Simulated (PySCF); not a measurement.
# C₇H₇N: a tour of settings, part 2 of 2

PySCF 2.14.0. Atoms count from 0. The steps go on from the part before.

## Step 5: NMR shieldings: PBE0/6-31G*

The job: settings as JSON, then the geometry in Å.

```
{"job": {"kind": "nmr", "xc": "PBE0", "basis": "6-31G*", "pop": true, "scf": {"conv": 1e-07, "guess": "sap"}}, "charge": 0, "multiplicity": 1}
C     -4.623454     0.027685     0.273258
C     -3.184859    -0.036732     0.276253
C     -1.977496    -0.089814     0.277013
C     -0.625845    -0.149959     0.278157
C      0.586394    -0.199219     0.276247
C      1.984716    -0.304867     0.313642
N      2.733686     0.475829    -0.339010
C      4.147364     0.329335    -0.271118
H     -5.015166    -0.276810     1.244456
H     -5.023790    -0.637102    -0.493051
H     -4.951887     1.045779     0.061971
H      2.371414    -1.118659     0.953588
H      4.480521    -0.495123     0.377477
H      4.570162     1.268739     0.090053
H      4.523826     0.168909    -1.283296
```

Method: GIAO PBE0/6-31G* NMR shielding, non-relativistic, gas phase.

Output:

```text
final grid: 127056 points
cycle   1  E = -322.5703396263  dE =  6.504e-01  |g| = 2.995e+00  |ddm| = 1.645e+01
cycle   2  E = -308.8462829210  dE =  1.372e+01  |g| = 6.761e+00  |ddm| = 1.434e+01
cycle   3  E = -324.7529021592  dE = -1.591e+01  |g| = 1.147e+00  |ddm| = 8.720e+00
cycle   4  E = -324.9526849294  dE = -1.998e-01  |g| = 8.577e-01  |ddm| = 3.772e+00
cycle   5  E = -325.1332277243  dE = -1.805e-01  |g| = 3.406e-01  |ddm| = 1.112e+00
cycle   6  E = -325.1609097795  dE = -2.768e-02  |g| = 8.857e-02  |ddm| = 7.547e-01
cycle   7  E = -325.1622458209  dE = -1.336e-03  |g| = 5.100e-02  |ddm| = 3.701e-01
cycle   8  E = -325.1628408980  dE = -5.951e-04  |g| = 6.196e-03  |ddm| = 1.424e-01
cycle   9  E = -325.1628483579  dE = -7.460e-06  |g| = 2.731e-03  |ddm| = 1.226e-02
cycle  10  E = -325.1628498495  dE = -1.492e-06  |g| = 1.431e-03  |ddm| = 5.437e-03
cycle  11  E = -325.1628503957  dE = -5.462e-07  |g| = 3.971e-04  |ddm| = 2.934e-03
cycle  12  E = -325.1628504422  dE = -4.643e-08  |g| = 9.915e-05  |ddm| = 1.013e-03
converged SCF energy = -325.1628504422

GIAO shielding tensors (ppm)
atom      isotropic    diamagn.    paramagn.     s11        s22        s33       span
  0 C      190.436     253.245     -62.808    182.446    182.965    205.898     23.451
  1 C      115.571     308.407    -192.836     38.164     44.177    264.372    226.208
  2 C      132.680     213.812     -81.132     61.940     62.144    273.955    212.016
  3 C      119.673     223.716    -104.044     66.195     66.399    226.423    160.228
  4 C      128.829     290.655    -161.826     46.119     46.830    293.537    247.419
  5 C       60.005     269.127    -209.122    -27.912     82.770    125.156    153.068
  6 N     -108.240     317.653    -425.893   -509.316    -97.609    282.206    791.522
  7 C      146.709     245.642     -98.933    124.235    131.943    183.948     59.713
  8 H       30.447      29.375       1.071     25.769     28.890     36.682     10.914
  9 H       30.440      30.088       0.352     25.814     28.864     36.642     10.828
 10 H       30.428      30.328       0.100     25.715     28.913     36.658     10.943
 11 H       24.822      30.714      -5.892     23.209     25.424     25.834      2.625
 12 H       29.303      27.077       2.225     27.170     28.313     32.425      5.255
 13 H       28.466      27.358       1.108     25.996     27.568     31.833      5.837
 14 H       28.464      27.493       0.970     25.992     27.569     31.830      5.838
```

It took 13 s on 1 thread of Arm Neoverse V1, shared host.

In short: δ C5 136.4, C1 80.8, C3 76.7, C4 67.6, H11 7.59, H12 3.67 ppm (means over like atoms).

## Step 6: NMR shieldings: X3LYP/6-31G*

Same as in step 5 but for these lines:

```diff
@@ -1,2 +1,2 @@
-{"job": {"kind": "nmr", "xc": "PBE0", "basis": "6-31G*", "pop": true, "scf": {"conv": 1e-07, "guess": "sap"}}, "charge": 0, "multiplicity": 1}
+{"job": {"kind": "nmr", "xc": "X3LYP", "basis": "6-31G*", "pop": true}, "charge": 0, "multiplicity": 1}
 C     -4.623454     0.027685     0.273258
```

Level: GIAO X3LYP/6-31G* NMR shielding, non-relativistic, gas phase.

Output:

```text
coarse grid: 13008 points
cycle   1  E = -325.4095330712  dE =  1.240e+00  |g| = 4.469e-01  |ddm| = 1.235e+01
cycle   2  E = -325.3871233506  dE =  2.241e-02  |g| = 5.576e-01  |ddm| = 2.866e+00
cycle   3  E = -325.4559316410  dE = -6.881e-02  |g| = 1.897e-01  |ddm| = 2.211e+00
cycle   4  E = -325.4644101958  dE = -8.479e-03  |g| = 3.087e-02  |ddm| = 4.959e-01
cycle   5  E = -325.4645767673  dE = -1.666e-04  |g| = 1.681e-02  |ddm| = 1.528e-01
cycle   6  E = -325.4646417373  dE = -6.497e-05  |g| = 6.977e-03  |ddm| = 2.797e-02
cycle   7  E = -325.4646545755  dE = -1.284e-05  |g| = 1.531e-03  |ddm| = 1.139e-02
cycle   8  E = -325.4646551437  dE = -5.682e-07  |g| = 4.658e-04  |ddm| = 4.639e-03
final grid: 127056 points
cycle   9  E = -325.4034298821  dE = -1.460e-05  |g| = 5.366e-03  |ddm| = 1.074e-01
cycle  10  E = -325.4034285860  dE =  1.296e-06  |g| = 5.944e-03  |ddm| = 1.887e-02
cycle  11  E = -325.4034367719  dE = -8.186e-06  |g| = 1.930e-03  |ddm| = 9.458e-03
cycle  12  E = -325.4034377757  dE = -1.004e-06  |g| = 2.766e-04  |ddm| = 2.510e-03
cycle  13  E = -325.4034377944  dE = -1.875e-08  |g| = 1.213e-04  |ddm| = 9.789e-04
cycle  14  E = -325.4034377977  dE = -3.286e-09  |g| = 4.842e-05  |ddm| = 4.321e-04
cycle  15  E = -325.4034377983  dE = -5.732e-10  |g| = 5.665e-06  |ddm| = 1.574e-04
converged SCF energy = -325.4034377983

GIAO shielding tensors (ppm)
atom      isotropic    diamagn.    paramagn.     s11        s22        s33       span
  0 C      186.834     258.778     -71.944    179.216    179.722    201.565     22.350
  1 C      114.567     302.966    -188.399     36.635     42.698    264.369    227.734
  2 C      131.252     206.832     -75.580     60.370     60.661    272.727    212.357
  3 C      118.635     214.562     -95.928     64.193     64.584    227.127    162.934
  4 C      126.913     286.901    -159.988     44.424     44.644    291.670    247.246
  5 C       58.845     273.062    -214.216    -27.439     82.192    121.783    149.222
  6 N     -107.950     317.800    -425.750   -500.573   -100.199    276.922    777.496
  7 C      143.077     245.662    -102.585    119.954    128.920    180.357     60.404
  8 H       30.520      30.540      -0.020     25.932     29.094     36.532     10.600
  9 H       30.513      31.479      -0.966     25.979     29.067     36.493     10.514
 10 H       30.502      31.797      -1.295     25.881     29.114     36.511     10.630
 11 H       24.950      31.947      -6.997     23.338     25.699     25.812      2.474
 12 H       29.431      27.609       1.822     27.471     28.479     32.342      4.870
 13 H       28.591      27.637       0.954     26.236     27.757     31.780      5.543
 14 H       28.589      27.805       0.784     26.232     27.759     31.777      5.544
```

Wall time 12 s (1 thread of Arm Neoverse V1, shared host).

In short: δ C5 133.3, C1 77.6, C3 73.5, C4 65.2, H11 7.55, H12 3.62 ppm (means over like atoms).

## Step 7: Run by run: NMR shifts

Shifts (ppm) of some atoms, chosen among heavy atoms and hydrogens apart, means over like atoms, with basis size and wall time:

```tsv
run	C5	C1	C3	C4	H12	H8	N6	functions	time
PBE0/pcSseg-1	147.1	90.7	85.7	76.7	3.85	2.24	428.1	171	19 s
PBE0/6-31G*	136.4	80.8	76.7	67.6	3.67	1.97	369.7	126	13 s
X3LYP/6-31G*	133.3	77.6	73.5	65.2	3.62	1.98	366.3	126	12 s
```

## Step 8: What came out

The summary covers parts 1 to 2.

| quantity | value |
| --- | --- |
| ¹³C shifts against TMS (PBE0/pcSseg-1) | 147.1, 90.7, 85.7, 76.7, 72.2, 52.9, 5.9 ppm |
| ¹H shifts against TMS (PBE0/pcSseg-1, means over atoms taken as alike) | 7.70, 3.85, 2.24 ppm |
| ¹⁵N shifts against NH3 (PBE0/pcSseg-1) | 428.1 ppm |
| lowest singlet (PBE0/def2-SVPD) | 3.90 eV (318 nm), f = 0.000 |
| brightest single state of those computed | state 6, 6.27 eV, f = 1.331 |
| lowest triplet | 2.96 eV |
| range of the shift of N6 | 366.3 to 428.1 ppm |
| property runs in this session | 5, of which 0 failed and 1 gave unsound results |

**Reading.** Single values in the summary come from the first sound run of each kind (PBE0/pcSseg-1; PBE0/def2-SVPD), which need not be the best level. At PBE0/pcSseg-1: The largest span, 889 ppm, is at N6, where the paramagnetic term is -489 ppm. The first singlet state (HOMO−1→LUMO 0.97) lies at 3.90 eV and is dark; of the 6 states computed, the strongest absorption comes from state 6 at 6.27 eV (the last computed, so partners may be missing). The lowest triplet lies 0.93 eV below the lowest singlet (triplets in Tamm-Dancoff, singlets in full TDDFT). Across the 3 runs the shift of N6 moves most, between 366.3 (X3LYP/6-31G*) and 428.1 ppm (PBE0/pcSseg-1).
